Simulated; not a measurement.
# quartet GeH3O at 6 levels

Aim: a comparison of 6 runs (U-r2SCAN/STO-3G, UBLYP/STO-3G, UCAM-B3LYP/STO-3G, UCCSD/STO-3G, UCCSD(T)/STO-3G, FCI/STO-3G) of quartet GeH3O. 

The calculation is run with an electronic-structure code.

80 further runs of the same task are left out: 25 that didn't finish, 55 set aside as unsound or not needed.

## (1) The structure to begin with

The species is GeH3O (5 atoms), meant as a quartet with charge 0. As SMILES of the parent species, `[O][GeH3]`. The coordinates come from a PBE0-D4/def2-TZVP relaxation. That shape belongs to the parent species and isn't relaxed for this state.

Bond lengths: O1–Ge2 1.795 Å, Ge2–H3 1.536 Å, Ge2–H4 1.536 Å, Ge2–H5 1.537 Å. Angles: O1–Ge2–H3 109.7°, O1–Ge2–H4 109.7°, O1–Ge2–H5 102.4°, H3–Ge2–H4 111.5°, H3–Ge2–H5 111.6°, H4–Ge2–H5 111.6°.

## (2) The energy at U-r2SCAN/STO-3G (run 1)

File input.yaml:

```yaml
crystal:
  periodic: [false, false, false]
  atoms:
    - {symbol: O, position_ang: [-1.443900, 0.418600, 0.777300]}
    - {symbol: Ge, position_ang: [0.072300, -0.056300, -0.056900]}
    - {symbol: H, position_ang: [-0.162200, -0.091200, -1.574700]}
    - {symbol: H, position_ang: [0.548000, -1.418100, 0.471500]}
    - {symbol: H, position_ang: [1.035700, 1.073400, 0.341400]}
basis:
  gaussian:
    orbitals: STO-3G
magnetization:
  spin_polarized: true
  initial_magnetization: 3
hamiltonian:
  xc: {name: r2SCAN}
accuracy: high
```

On the command line:

```
$ dft run input.yaml --threads 1 --pin off --max-ram 2610MiB --events-out events.jsonl --progress --plain --runs-dir runs
```

The program printed:

```text
Warning: RAYON_NUM_THREADS=1 ignored (pool sized by the plan → 1); use --threads N
Functional definition: r2SCAN
  name "r2SCAN"
  parameter k0 = 0.174
  parameter k1 = 0.065
  parameter a1 = 4.9479
  exchange = r2scan_x(k0 = k0, k1 = k1, a1 = a1)
  correlation = r2scan_c
384 factors; integrals over basis functions are off by at most 5.4e-9 eV
mean field evaluation 1: about -57825.7498 eV, gradient 1.3e2 eV
mean field evaluation 2: about -57687.6709 eV, gradient 1.1e2 eV
mean field evaluation 4: about -57819.0668 eV, gradient 1.0e2 eV
mean field evaluation 8: about -57870.1438 eV, gradient 4.3e1 eV
mean field evaluation 16: about -57926.7049 eV, gradient 4.6e-3 eV
mean field -57926.70490134 eV, -2128.7671409936 hartree, gradient 1.9e-8 eV, S^2 3.750914; 0 other end points of the search recorded, 0 dependent functions left out
reference -57926.70490208 eV, -2128.7671410205 hartree; 23, 20 occupied and 3, 6 virtual orbitals, 384 factors
Total energy: -57926.70490208 eV, -2128.7671410205 hartree
```

Run time: 6.9 s. Hardware: 1 thread of Arm Neoverse V1, shared host; peak memory 0.23 GiB.

## (3) A single-point energy at UBLYP/STO-3G (run 2)

File job.yaml:

```yaml
crystal:
  periodic: [false, false, false]
  atoms:
    - symbol: O
      position_ang: [-1.443900, 0.418600, 0.777300]
    - symbol: Ge
      position_ang: [0.072300, -0.056300, -0.056900]
    - symbol: H
      position_ang: [-0.162200, -0.091200, -1.574700]
    - symbol: H
      position_ang: [0.548000, -1.418100, 0.471500]
    - symbol: H
      position_ang: [1.035700, 1.073400, 0.341400]
basis:
  gaussian:
    orbitals: STO-3G
magnetization:
  spin_polarized: true
  initial_magnetization: 3
hamiltonian:
  xc: {name: BLYP}
accuracy: high
```

On the command line:

```
$ dft run job.yaml --threads 1 --pin off --max-ram 2610MiB --events-out events.jsonl --progress --plain --runs-dir runs
```

The program printed:

```text
Warning: RAYON_NUM_THREADS=1 ignored (pool sized by the plan → 1); use --threads N
Functional definition: BLYP
  name "BLYP"
  parameter beta = 0.0042
  parameter a = 0.04918
  parameter b = 0.132
  parameter c = 0.2533
  parameter d = 0.349
  exchange = b88_x(beta = beta)
  correlation = lyp_c(a = a, b = b, c = c, d = d)
384 factors; integrals over basis functions are off by at most 5.4e-9 eV
mean field evaluation 1: about -57760.9936 eV, gradient 2.0e2 eV
mean field evaluation 2: about -57667.3816 eV, gradient 1.1e2 eV
mean field evaluation 4: about -57730.2498 eV, gradient 1.1e2 eV
mean field evaluation 8: about -57856.7691 eV, gradient 3.9e1 eV
mean field evaluation 16: about -57922.1629 eV, gradient 1.4e-3 eV
mean field evaluation 32: about -57921.6334 eV, gradient 5.2e0 eV
mean field -57922.16292261 eV, -2128.6002263537 hartree, gradient 2.2e-8 eV, S^2 3.750664; 3 other end points of the search recorded, 0 dependent functions left out
reference -57922.16295575 eV, -2128.6002275717 hartree; 23, 20 occupied and 3, 6 virtual orbitals, 384 factors
Total energy: -57922.16295575 eV, -2128.6002275717 hartree
```

It took 3 s on 1 thread of Arm Neoverse V1, shared host; peak memory 0.13 GiB.

## (4) A single-point energy at UCAM-B3LYP/STO-3G (run 3)

Edit input.yaml of step 2 so:

```diff
@@ -15,3 +15,3 @@
 hamiltonian:
-  xc: {name: r2SCAN}
+  xc: {name: CAM-B3LYP}
 accuracy: high
```

On the command line:

```
$ dft run input.yaml --threads 1 --pin off --max-ram 2610MiB --events-out events.jsonl --progress --plain --runs-dir runs
```

The program printed, shortened:

```text
Warning: RAYON_NUM_THREADS=1 ignored (pool sized by the plan → 1); use --threads N
Functional definition: CAM-B3LYP
  name "CAM-B3LYP"
[...]
384 factors; integrals over basis functions are off by at most 5.4e-9 eV
139 factors; integrals over basis functions are off by at most 7.6e-10 eV
[...]
mean field -57925.39340325 eV, -2128.7189443277 hartree, gradient 4.6e-8 eV, S^2 3.751203; 0 other end points of the search recorded, 0 dependent functions left out
reference -57925.39341506 eV, -2128.7189447616 hartree; 23, 20 occupied and 3, 6 virtual orbitals, 384 factors
Total energy: -57925.39341506 eV, -2128.7189447616 hartree
```

It took 3.3 s on 1 thread of Arm Neoverse V1, shared host; peak memory 0.14 GiB.

Runs 4 to 5 aren't shown in full; the table further down has their settings and results.

## (5) The energy at FCI/STO-3G (run 6)

File in.yaml:

```yaml
crystal:
  periodic: [false, false, false]
  atoms:
    - {symbol: O, position_ang: [-1.443900, 0.418600, 0.777300]}
    - {symbol: Ge, position_ang: [0.072300, -0.056300, -0.056900]}
    - {symbol: H, position_ang: [-0.162200, -0.091200, -1.574700]}
    - {symbol: H, position_ang: [0.548000, -1.418100, 0.471500]}
    - {symbol: H, position_ang: [1.035700, 1.073400, 0.341400]}
basis:
  gaussian: {orbitals: STO-3G}
magnetization: {spin_polarized: true, initial_magnetization: 3}
correlation: {method: fci, frozen_orbitals: {Ge: 9, H: 0, O: 1}}
accuracy: high
```

On the command line:

```
$ dft run in.yaml --threads 1 --pin off --max-ram 2610MiB --events-out events.jsonl --progress --plain --runs-dir runs
```

The program printed:

```text
Warning: RAYON_NUM_THREADS=1 ignored (pool sized by the plan → 1); use --threads N
Functional definition: HF
  name "HF"
  exchange = exact_x
  correlation = 0
384 factors; integrals over basis functions are off by at most 5.4e-9 eV
mean field evaluation 1: about -57878.9790 eV, gradient 7.8e0 eV
mean field evaluation 2: about -57879.1112 eV, gradient 7.8e0 eV
mean field evaluation 4: about -57880.4858 eV, gradient 1.3e0 eV
mean field evaluation 8: about -57880.5560 eV, gradient 8.9e-4 eV
mean field -57880.55449171 eV, -2127.0711447215 hartree, gradient 2.6e-8 eV, S^2 3.752124; 0 other end points of the search recorded, 0 dependent functions left out
mean field evaluation 16: about -57880.4125 eV, gradient 2.5e-1 eV
10 core orbitals not correlated: weight in the atoms' cores, before any rotation towards them, 1.000 or more for the frozen orbitals, at most 0.000 for the correlated occupied ones
reference -57880.54108662 eV, -2127.0706520935 hartree; 13, 10 occupied and 3, 6 virtual orbitals, 384 factors
state -57882.20655194 eV, -2127.1318568150 hartree
Total energy: -57882.20655194 eV, -2127.1318568150 hartree
```

It took 48 s on 1 thread of Arm Neoverse V1, shared host; peak memory 0.55 GiB.

## (6) All runs side by side

```csv
run,level,frozen core orbitals,energy (Eh),⟨S²⟩,wall time
1,U-r2SCAN/STO-3G,–,-2128.767141,3.751,6.9 s
2,UBLYP/STO-3G,–,-2128.600228,3.751,3 s
3,UCAM-B3LYP/STO-3G,–,-2128.718945,3.751,3.3 s
4,UCCSD/STO-3G,10,-2127.130678,3.752,0.54 s
5,UCCSD(T)/STO-3G,10,-2127.131421,3.752,0.58 s
6,FCI/STO-3G,10,-2127.131857,–,48 s
```

## (7) Summary of results

| quantity | value |
| --- | --- |
| run 6: total energy | -2127.13186 Eh |
| run 6: correlation energy (10 core orbitals frozen) | -61.2 mEh |

Against full CI in this basis: UCCSD +1.2 mEh; UCCSD(T) +0.4 mEh. Totals of different functionals can't be ranked against each other. In runs 1, 2, 3, 4, 5, 6 the basis is minimal, so the values are rough. All runs together took 63 s, the longest 48 s.
